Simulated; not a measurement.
# CH3AsO: the cost of one run

Program: an electronic-structure code. Level of theory: RKS BHLYP-D4/def2-TZVP. These are calculated values, not measurements.

### 1 The starting structure

SMILES `O=C[AsH2]`, 6 atoms, charge 0, spin multiplicity 1.

Atoms are counted from 1 here; the program's logs count them from 0.

Bond lengths: O1–C2 1.206 Å, C2–As3 2.029 Å, C2–H4 1.133 Å, As3–H5 1.540 Å, As3–H6 1.535 Å. Angles: O1–C2–As3 124.8°, O1–C2–H4 122.2°, As3–C2–H4 112.9°, C2–As3–H5 92.0°, C2–As3–H6 92.9°, H5–As3–H6 93.6°.

Coordinates:

```tsv
atom	x (Å)	y (Å)	z (Å)
O1	-0.3163	-1.5189	0.9886
C2	-0.3444	-0.8447	-0.0105
As3	-0.3221	1.1835	-0.0389
H4	-0.4682	-1.2986	-1.0418
H5	0.8262	1.2113	-1.0645
H6	0.6247	1.2674	1.1670
```

This geometry comes from a loose relaxation at PBE in a small basis, which is not shown.

### 3 Setting up the map

First coordinate, bond length O1–C2: 15 values from 0.971 to 1.777 Å. Second coordinate, angle O1–C2–H4: 15 values from 76.2 to 166.2 °.

Nothing else is relaxed (all other coordinates rigid). Energies count from the relaxed molecule at the same level.

(The set-up runs are not shown.)

### 4 Point bond length O1–C2 = 1.202 Å, angle O1–C2–H4 = 121.2°

File input.yaml:

```yaml
crystal:
  periodic: [false, false, false]
  atoms:
    - { symbol: O, position_ang: [-0.394006, -1.492188, 0.97115] }
    - { symbol: C, position_ang: [-0.346489, -0.82505, -0.027585] }
    - { symbol: As, position_ang: [-0.298272, 1.162082, -0.025693] }
    - { symbol: H, position_ang: [-0.396023, -1.2882, -1.026447] }
    - { symbol: H, position_ang: [0.771315, 1.237693, -1.090503] }
    - { symbol: H, position_ang: [0.66695, 1.254331, 1.127076] }
basis:
  gaussian: { orbitals: def2-TZVP }
hamiltonian:
  xc: { name: BHLYP }
  dispersion: d4
output:
  forces: true
```

On the command line:

```
> dft run input.yaml --threads 1 --pin off --max-ram 2560MiB --backend cpu --events-out ev --progress --plain --runs-dir out
```

**Question.** How long does this run take on 1 thread of Intel Xeon 6975P-C (Granite Rapids), shared host, and how much memory does it need?

About 2.2 s, with a peak of 0.25 GiB.
